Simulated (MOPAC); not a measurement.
**PM6-D3 run of AlNH3Cl3 (SMILES [NH3+][Al-]([Cl])([Cl])[Cl])**

Aim: the vertical ionisation energy of AlNH3Cl3 at PM6-D3, from 2 runs. 

The calculation is run with MOPAC 23.2.5.

5 further runs of the same task are left out: 5 set aside as unsound or not needed.

### Step 1. The molecule

AlNH3Cl3 has 8 atoms, charge 0, and is taken as a singlet. SMILES: `[NH3+][Al-]([Cl])([Cl])[Cl]`. Geometry: optimised at PM6-D3.

Bond lengths: N1–Al2 2.002 Å, Al2–Cl3 2.100 Å, Al2–Cl4 2.100 Å, Al2–Cl5 2.100 Å, N1–H6 1.030 Å, N1–H7 1.030 Å, N1–H8 1.030 Å. Some angles: N1–Al2–Cl3 98.8°, N1–Al2–Cl4 98.8°, N1–Al2–Cl5 98.8°, Cl3–Al2–Cl4 117.7°, Cl3–Al2–Cl5 117.7°, Cl4–Al2–Cl5 117.7°, Al2–N1–H6 111.1°, Al2–N1–H7 111.2°, Al2–N1–H8 111.2°, H6–N1–H7 107.7°.

### Step 2. The harmonic vibrations at PM6-D3

File alcl3h3n.mop:

```
PM6-D3 FORCE THERMO(298,398,100) AUX(PRECISION=6) T=10M THREADS=1


N     -0.655093 +1    -0.228656 +1     0.663661 +1
Al     0.725870 +1     0.233250 +1    -0.710757 +1
Cl     2.107539 +1    -1.294267 +1    -0.303225 +1
Cl    -0.459207 +1     0.043662 +1    -2.433541 +1
Cl     1.193258 +1     2.172653 +1    -0.055908 +1
H     -0.287885 +1    -0.099133 +1     1.617611 +1
H     -1.490781 +1     0.365995 +1     0.565526 +1
H     -0.955712 +1    -1.210036 +1     0.573516 +1
```

Command:

```console
mopac alcl3h3n.mop
```

alcl3h3n.out:

```text
MOPAC v23.2.5
PM6-D3 CALCULATION RESULTS

 *  PM6-D3     - CORRECT DISPERSION USING D3 METHOD
 *  FORCE      - FORCE CALCULATION SPECIFIED
 *  THREADS=1  - MULTI-THREADING NOT USED
 *  AUX        - OUTPUT AUXILIARY INFORMATION
 *  THERMO     - THERMODYNAMIC QUANTITIES TO BE CALCULATED
PM6-D3 FORCE THERMO(298,398,100) AUX(PRECISION=6) T=10M THREADS=1

   ATOM   CHEMICAL          X               Y               Z
  NUMBER   SYMBOL      (ANGSTROMS)     (ANGSTROMS)     (ANGSTROMS)

     1       N         -0.65509300  *  -0.22865600  *   0.66366100  *
     2      Al          0.72587000  *   0.23325000  *  -0.71075700  *
     3      Cl          2.10753900  *  -1.29426700  *  -0.30322500  *
     4      Cl         -0.45920700  *   0.04366200  *  -2.43354100  *
     5      Cl          1.19325800  *   2.17265300  *  -0.05590800  *
     6       H         -0.28788500  *  -0.09913300  *   1.61761100  *
     7       H         -1.49078100  *   0.36599500  *   0.56552600  *
     8       H         -0.95571200  *  -1.21003600  *   0.57351600  *

          CARTESIAN COORDINATES

    NO.       ATOM           X           Y           Z

     1         N         -0.6551     -0.2287      0.6637
     2        Al          0.7259      0.2333     -0.7108
     3        Cl          2.1075     -1.2943     -0.3032
     4        Cl         -0.4592      0.0437     -2.4335
     5        Cl          1.1933      2.1727     -0.0559
     6         H         -0.2879     -0.0991      1.6176
     7         H         -1.4908      0.3660      0.5655
     8         H         -0.9557     -1.2100      0.5735

           Empirical Formula: H3 N Al Cl3  =     8 atoms

      MOLECULAR POINT GROUP   :   C3

      RHF CALCULATION, NO. OF DOUBLY OCCUPIED LEVELS = 16

          HEAT OF FORMATION =    -174.063028 KCALS/MOLE

          CARTESIAN COORDINATE DERIVATIVES

   NUMBER  ATOM         X            Y            Z

     1       N     -0.002571    -0.001387    -0.001390
     2      Al      0.000393     0.008490     0.009743
     3      Cl     -0.001520    -0.005945    -0.044152
     4      Cl      0.002956     0.038086     0.019788
     5      Cl     -0.003382    -0.039334     0.020144
     6       H      0.002324     0.083748     0.041984
     7       H     -0.000725    -0.003315    -0.095648
     8       H      0.002526    -0.080342     0.049530

 DIPOLE           X         Y         Z       TOTAL
 POINT-CHG.    -6.400     0.000     0.001     6.400
 HYBRID        -0.466     0.000    -0.000     0.466
 SUM           -6.866     0.000     0.001     6.866

          GRADIENT NORM =   0.18121

          MOLECULAR WEIGHT =  150.37

          ROTATIONAL CONSTANTS IN CM(-1)

          A =    0.05360136   B =    0.05360056   C =    0.03658971

           PRINCIPAL MOMENTS OF INERTIA IN UNITS OF 10**(-40)*GRAM-CM**2

          A =      522.2396   B =      522.2473   C =      765.0444

          ORIENTATION OF MOLECULE IN FORCE CALCULATION

    NO.       ATOM         X         Y         Z

     1          N      -1.9950    0.0000    0.0001
     2         Al       0.0073    0.0000    0.0001
     3         Cl       0.3281    2.0750    0.0001
     4         Cl       0.3288   -1.0376    1.7969
     5         Cl       0.3276   -1.0374   -1.7971
     6          H      -2.3667    0.3940   -0.8764
     7          H      -2.3668   -0.9560    0.0971
     8          H      -2.3669    0.5621    0.7795

    FIRST DERIVATIVES WILL BE USED IN THE CALCULATION OF SECOND DERIVATIVES

          ESTIMATED TIME TO COMPLETE CALCULATION =        0.56 SECONDS

    FOR POINT-GROUP C3   THERE ARE   3 UNIQUE SYMMETRY FUNCTIONS.

 STEP:   1 TIME =     0.01 SECS, INTEGRAL =      0.01 TIME LEFT:    599.98
 STEP:   2 TIME =     0.02 SECS, INTEGRAL =      0.03 TIME LEFT:    599.96
 STEP:   3 TIME =     0.01 SECS, INTEGRAL =      0.04 TIME LEFT:    599.95
 STEP:   4 TIME =     0.02 SECS, INTEGRAL =      0.05 TIME LEFT:    599.93
 STEP:   5 TIME =     0.02 SECS, INTEGRAL =      0.07 TIME LEFT:    599.92
 STEP:   6 TIME =     0.02 SECS, INTEGRAL =      0.09 TIME LEFT:    599.90
 STEP:   7 TIME =     0.01 SECS, INTEGRAL =      0.10 TIME LEFT:    599.89
 STEP:   8 TIME =     0.02 SECS, INTEGRAL =      0.11 TIME LEFT:    599.88
 STEP:   9 TIME =     0.01 SECS, INTEGRAL =      0.12 TIME LEFT:    599.86
 STEP:  10                       INTEGRAL =      0.12 TIME LEFT:    599.86
 STEP:  11                       INTEGRAL =      0.12 TIME LEFT:    599.86
 STEP:  12                       INTEGRAL =      0.12 TIME LEFT:    599.86
 STEP:  13                       INTEGRAL =      0.12 TIME LEFT:    599.86
 STEP:  14                       INTEGRAL =      0.12 TIME LEFT:    599.86
 STEP:  15                       INTEGRAL =      0.12 TIME LEFT:    599.86
 STEP:  16 TIME =     0.01 SECS, INTEGRAL =      0.14 TIME LEFT:    599.85
 STEP:  17 TIME =     0.01 SECS, INTEGRAL =      0.15 TIME LEFT:    599.84
 STEP:  18 TIME =     0.02 SECS, INTEGRAL =      0.16 TIME LEFT:    599.82
 STEP:  19                       INTEGRAL =      0.16 TIME LEFT:    599.82
 STEP:  20                       INTEGRAL =      0.16 TIME LEFT:    599.82
 STEP:  21                       INTEGRAL =      0.16 TIME LEFT:    599.82
 STEP:  22                       INTEGRAL =      0.16 TIME LEFT:    599.82
 STEP:  23                       INTEGRAL =      0.16 TIME LEFT:    599.82
 STEP:  24                       INTEGRAL =      0.16 TIME LEFT:    599.82

(To convert to Hartree/Bohr^2, multiply by (10^(-21) x N x a0^2)/(4.184 x 627.51) =  0.0642)

           FORCE MATRIX IN MILLIDYNES/ANGSTROM

                  N  1      Al  2      Cl  3      Cl  4      Cl  5       H  6
 ------------------------------------------------------------------------------
     N    1  10.795550
    Al    2   1.437375   7.684746
    Cl    3   0.317471   3.308124   3.928800
    Cl    4   0.316970   3.308268   0.310178   3.928800
    Cl    5   0.317460   3.307560   0.310424   0.310178   3.928800
     H    6   3.876224   0.443301   0.032884   0.043014   0.035876   4.428658
     H    7   3.876774   0.443123   0.042968   0.035802   0.032814   0.612759
     H    8   3.876356   0.443135   0.035802   0.032814   0.042968   0.612812

                  H  7       H  8
 ------------------------------
     H    7   4.428658
     H    8   0.612759   4.428658

          HEAT OF FORMATION =    -174.063028 KCALS/MOLE

          ZERO POINT ENERGY      25.309 KCAL/MOL

         NOTE: SYSTEM IS NOT A GROUND STATE, THEREFORE ZERO POINT
         ENERGY IS NOT MEANINGFULL. ZERO POINT ENERGY PRINTED
         DOES NOT INCLUDE THE  1 IMAGINARY FREQUENCIES

           NORMAL COORDINATE ANALYSIS (Total motion = 1 Angstrom)

   Root No.       1         2         3         4         5         6         7         8

                 1 A       1 E       1 E       2 E       2 E       2 A       3 A       4 A

                -117.2      95.1      95.1     138.1     138.1     176.0     473.9     589.7

           1   -0.0002    0.0001    0.0000    0.0000   -0.0000    0.1517   -0.0686    0.2182
           2   -0.0000   -0.0993    0.1236    0.0556    0.0323    0.0000    0.0000    0.0000
           3   -0.0000    0.1236    0.0993    0.0322   -0.0555   -0.0001    0.0000   -0.0001
           4    0.0003   -0.0000   -0.0000   -0.0000    0.0001    0.1596   -0.0930   -0.1306
[... 18 lines of this table left out ...]
          23    0.2669   -0.1302    0.1606    0.1037    0.0606   -0.0016    0.0005    0.0127
          24   -0.1922    0.1611    0.1267    0.0596   -0.1038    0.0009    0.0039    0.0151

   Root No.       9        10        11        12        13        14        15        16

                 3 E       3 E       4 E       4 E       5 A       5 E       5 E       6 E

                 674.8     674.8     885.4     885.4    1425.0    1576.9    1576.9    2749.5

           1    0.0000    0.0000   -0.0000    0.0000   -0.0632   -0.0000    0.0000   -0.0000
           2   -0.0306    0.0370   -0.0464   -0.0379   -0.0000   -0.0284   -0.0239   -0.0273
           3    0.0367    0.0308   -0.0380    0.0463    0.0000   -0.0239    0.0283   -0.0348
           4    0.0001    0.0001    0.0000   -0.0000   -0.0000   -0.0000    0.0000   -0.0000
[... 18 lines of this table left out ...]
          23    0.0459   -0.0510    0.0949    0.0833    0.0685    0.0401    0.3515    0.2568
          24   -0.0523   -0.0393    0.0734   -0.0981    0.0954   -0.1251   -0.2293    0.3582

   Root No.      17        18

                 6 E       6 A

                2749.5    2799.8

           1    0.0000   -0.0189
           2   -0.0387   -0.0000
           3    0.0303    0.0000
           4    0.0000   -0.0023
[... 18 lines of this table left out ...]
          23   -0.0317   -0.1803
          24   -0.0014   -0.2502

           MASS-WEIGHTED COORDINATE ANALYSIS (NORMAL COORDINATES)

   Root No.       1         2         3         4         5         6         7         8

                 1 A       1 E       1 E       2 E       2 E       2 A       3 A       4 A

                -117.2      95.1      95.1     138.1     138.1     176.0     473.9     589.7

           1   -0.0010    0.0003    0.0002    0.0000   -0.0001    0.4382   -0.1156    0.7257
           2   -0.0000   -0.4077    0.5079    0.1435    0.0833    0.0000    0.0000    0.0000
           3   -0.0000    0.5079    0.4077    0.0833   -0.1435   -0.0002    0.0000   -0.0003
           4    0.0026   -0.0000   -0.0000   -0.0001    0.0002    0.6398   -0.2177   -0.6029
[... 18 lines of this table left out ...]
          23    0.4671   -0.1435    0.1770    0.0718    0.0420   -0.0013    0.0002    0.0113
          24   -0.3364    0.1775    0.1396    0.0413   -0.0719    0.0007    0.0018    0.0135

   Root No.       9        10        11        12        13        14        15        16

                 3 E       3 E       4 E       4 E       5 A       5 E       5 E       6 E

                 674.8     674.8     885.4     885.4    1425.0    1576.9    1576.9    2749.5

           1    0.0001    0.0000   -0.0001    0.0002   -0.3994   -0.0001    0.0001   -0.0001
           2   -0.0866    0.1040   -0.2804   -0.2295   -0.0000   -0.1786   -0.1508   -0.1675
           3    0.1040    0.0866   -0.2295    0.2804    0.0002   -0.1508    0.1786   -0.2136
           4    0.0003    0.0002    0.0001   -0.0001   -0.0003   -0.0000    0.0000   -0.0000
[... 18 lines of this table left out ...]
          23    0.0349   -0.0384    0.1539    0.1352    0.1162    0.0676    0.5943    0.4225
          24   -0.0398   -0.0296    0.1191   -0.1593    0.1618   -0.2113   -0.3877    0.5892

   Root No.      17        18

                 6 E       6 A

                2749.5    2799.8

           1    0.0001   -0.1239
           2   -0.2136   -0.0000
           3    0.1674    0.0001
           4    0.0000   -0.0205
[... 18 lines of this table left out ...]
          23   -0.0470   -0.3166
          24   -0.0021   -0.4395

          DESCRIPTION OF VIBRATIONS

 VIBRATION          1    1A          ATOM PAIR     ENERGY CONTRIBUTION    RADIAL
 FREQUENCY          -117.18         N 1 -- H 6         +33.3% (-99.9%)      0.0%
 TRANSITION DIPOLE   0.0043         N 1 -- H 7         +33.3% (-99.9%)      0.0%
 TRAVEL (Ang.)       0.0000         N 1 -- H 8         +33.3% (-99.9%)      0.0%
 REDUCED MASS        0.3323
 EFFECTIVE MASS      1.0526
 FORCE CONSTANT     -0.0027

 VIBRATION          3    1E          ATOM PAIR     ENERGY CONTRIBUTION    RADIAL
 FREQUENCY            95.05         N 1 -- Al2         +29.8% (621.2%)      0.0%
 TRANSITION DIPOLE   0.4534         N 1 -- H 6         +24.8% (566.0%)      6.9%
 TRAVEL (Ang.)       0.4013         N 1 -- H 7         +23.2% (547.5%)     52.8%
 REDUCED MASS        4.4052         N 1 -- H 8         +21.6% (528.8%)     92.9%
 EFFECTIVE MASS    312.1097
 FORCE CONSTANT      0.0235

 VIBRATION          5    2E          ATOM PAIR     ENERGY CONTRIBUTION    RADIAL
 FREQUENCY           138.06         N 1 -- Al2         +28.7% (207.3%)      0.0%
 TRANSITION DIPOLE   0.8246         Al2 -- Cl5         +18.0% (164.2%)      0.0%
 TRAVEL (Ang.)       0.2469         Al2 -- Cl3         +17.9% (163.7%)      0.0%
 REDUCED MASS        8.0153         N 1 -- H 6         +10.4% (124.6%)     79.3%
 EFFECTIVE MASS     51.0657
 FORCE CONSTANT      0.0900

 VIBRATION          6    2A          ATOM PAIR     ENERGY CONTRIBUTION    RADIAL
 FREQUENCY           176.03         N 1 -- Al2         +19.8% (195.9%)    100.0%
 TRANSITION DIPOLE   2.0984         N 1 -- H 8         +15.9% (175.6%)     13.0%
 TRAVEL (Ang.)       0.2422         N 1 -- H 7         +15.9% (175.6%)     13.0%
 REDUCED MASS        6.5316         N 1 -- H 6         +15.9% (175.6%)     12.9%
 EFFECTIVE MASS     57.7433         Al2 -- Cl5         +10.8% (144.4%)      0.1%
 FORCE CONSTANT      0.1192         Al2 -- Cl3         +10.8% (144.4%)      0.1%
                            Al2 -- Cl4         +10.8% (144.4%)      0.1%

 VIBRATION          7    3A          ATOM PAIR     ENERGY CONTRIBUTION    RADIAL
 FREQUENCY           473.87         Al2 -- Cl5         +29.2% ( 56.3%)     87.6%
 TRANSITION DIPOLE   1.9746         Al2 -- Cl3         +29.2% ( 56.3%)     87.6%
 TRAVEL (Ang.)       0.1169         Al2 -- Cl4         +29.2% ( 56.3%)     87.6%
 REDUCED MASS       10.4194         N 1 -- Al2          +4.0% ( 20.9%)    100.0%
 EFFECTIVE MASS     34.8560
 FORCE CONSTANT      1.3785

 VIBRATION          8    4A          ATOM PAIR     ENERGY CONTRIBUTION    RADIAL
 FREQUENCY           589.73         N 1 -- Al2         +34.3% (119.1%)    100.0%
 TRANSITION DIPOLE   1.9974         N 1 -- H 8         +18.1% ( 86.4%)     15.3%
 TRAVEL (Ang.)       0.1239         N 1 -- H 7         +18.1% ( 86.4%)     15.3%
 REDUCED MASS        7.4520         N 1 -- H 6         +18.0% ( 86.4%)     15.3%
 EFFECTIVE MASS     20.3904
 FORCE CONSTANT      1.5270

 VIBRATION         10    3E          ATOM PAIR     ENERGY CONTRIBUTION    RADIAL
 FREQUENCY           674.76         Al2 -- Cl5         +30.0% ( 85.8%)     94.5%
 TRANSITION DIPOLE   3.9675         Al2 -- Cl3         +25.6% ( 79.2%)     80.1%
 TRAVEL (Ang.)       0.0969         N 1 -- Al2         +16.9% ( 64.4%)      0.0%
 REDUCED MASS       10.6441         Al2 -- Cl4         +16.6% ( 63.7%)      6.9%
 EFFECTIVE MASS     28.8634
 FORCE CONSTANT      2.8553

 VIBRATION         12    4E          ATOM PAIR     ENERGY CONTRIBUTION    RADIAL
 FREQUENCY           885.41         N 1 -- H 6         +39.4% ( 87.5%)     10.3%
 TRANSITION DIPOLE   1.2436         N 1 -- H 7         +28.1% ( 73.9%)      7.4%
 TRAVEL (Ang.)       0.3266         N 1 -- H 8         +16.8% ( 57.1%)      1.5%
 REDUCED MASS        0.7138         N 1 -- Al2          +9.2% ( 42.4%)      0.0%
 EFFECTIVE MASS      4.6381
 FORCE CONSTANT      0.3297

 VIBRATION         13    5A          ATOM PAIR     ENERGY CONTRIBUTION    RADIAL
 FREQUENCY          1424.97         N 1 -- H 8         +31.5% ( 53.9%)      2.2%
 TRANSITION DIPOLE   1.0223         N 1 -- H 7         +31.5% ( 53.9%)      2.2%
 TRAVEL (Ang.)       0.2823         N 1 -- H 6         +31.5% ( 53.9%)      2.2%
 REDUCED MASS        0.5936         N 1 -- Al2          +5.4% ( 22.4%)    100.0%
 EFFECTIVE MASS      2.2597
 FORCE CONSTANT      0.7102

 VIBRATION         15    5E          ATOM PAIR     ENERGY CONTRIBUTION    RADIAL
 FREQUENCY          1576.93         N 1 -- H 8         +53.1% ( 59.2%)      0.2%
 TRANSITION DIPOLE   0.3422         N 1 -- H 7         +31.8% ( 45.8%)      3.8%
 TRAVEL (Ang.)       0.3211         N 1 -- H 6         +12.4% ( 28.6%)     22.5%
 REDUCED MASS        0.4147         N 1 -- Al2          +2.7% ( 13.3%)      0.0%
 EFFECTIVE MASS      1.4417
 FORCE CONSTANT      0.6076

 VIBRATION         17    6E          ATOM PAIR     ENERGY CONTRIBUTION    RADIAL
 FREQUENCY          2749.47         N 1 -- H 6         +51.5% ( 73.4%)     98.0%
 TRANSITION DIPOLE   0.9738         N 1 -- H 7         +47.0% ( 70.1%)     97.4%
 TRAVEL (Ang.)       0.2199         N 1 -- H 8          +0.8% (  9.0%)      3.1%
 REDUCED MASS        0.5071         N 1 -- Al2          +0.8% (  8.9%)      0.0%
 EFFECTIVE MASS      1.4719
 FORCE CONSTANT      2.2588

 VIBRATION         18    6A          ATOM PAIR     ENERGY CONTRIBUTION    RADIAL
 FREQUENCY          2799.80         N 1 -- H 6         +33.3% ( 55.9%)     97.7%
 TRANSITION DIPOLE   0.7650         N 1 -- H 7         +33.3% ( 55.9%)     97.7%
 TRAVEL (Ang.)       0.2707         N 1 -- H 8         +33.3% ( 55.9%)     97.7%
 REDUCED MASS        0.3288         N 1 -- Al2          +0.1% (  3.4%)    100.0%
 EFFECTIVE MASS      1.1046
 FORCE CONSTANT      1.5184

      SYMMETRY NUMBER FOR POINT-GROUP C3  =  3

          SYSTEM IS A GROUND STATE

          MOLECULE IS NOT LINEAR

          THERE ARE 18 GENUINE VIBRATIONS IN THIS SYSTEM
          THIS THERMODYNAMICS CALCULATION IS LIMITED TO
          MOLECULES WHICH HAVE NO INTERNAL ROTATIONS

                    CALCULATED THERMODYNAMIC PROPERTIES
                                          *
   TEMP. (K)   PARTITION FUNCTION   H.O.F.    ENTHALPY  HEAT CAPACITY ENTROPY
                                   KCAL/MOL   CAL/MOLE    CAL/K/MOL  CAL/K/MOL

 298.00  VIB.     0.1660D+03                  3073.9892    16.9103    20.4743
         ROT.     0.1718D+06                   888.2803     2.9808    26.9343
         INT.     0.2852D+08                  3962.2695    19.8911    47.4087
         TRA.     0.1783D+28                  1480.4672     4.9680    40.9318
         TOT.                     -174.063    5442.7367    24.8591    88.3404

[... 9 lines of this table left out ...]
         TRA.     0.2752D+28                  1977.2682     4.9680    42.3693
         TOT.                     -171.432    8073.6637    27.6495    95.9338

   *: NOTE: HEATS OF FORMATION ARE RELATIVE TO THE
            ELEMENTS IN THEIR STANDARD STATE AT 298K
              (=  Standard Enthalpy of Formation).

            Hvib:  Zero-point energy is not included.
                   frequencies of less than zero cm-1 are not included.
            Hrot = (3/2)RT
            Htra = (3/2)RT + pV = (5/2)RT

            Heat capacity is Cp, not Cv

           FORCE CONSTANT IN CARTESIAN COORDINATES (Millidynes/A)

    ATOM   CHEMICAL       X               Y               Z
   NUMBER   SYMBOL  FORCE CONSTANT  FORCE CONSTANT  FORCE CONSTANT

      1       N        5.251433        6.669403        6.669403
      2      Al        2.432494        5.154781        5.154781
      3      Cl        0.214691        3.813485        0.148611
      4      Cl        0.215348        1.064594        2.896846
      5      Cl        0.214173        1.064997        2.897617
      6       H        1.191555        1.320950        3.313495
      7       H        1.190138        3.791333        0.844529
      8       H        1.189367        1.841188        2.795445

 *                    *
 * JOB ENDED NORMALLY *
 *                    *

 TOTAL JOB TIME:             0.19 SECONDS

 == MOPAC DONE ==
```

Run time: 0.2 s. Hardware: 1 thread of Arm Neoverse V1, shared host.

(Continued in part 2 of 2.)
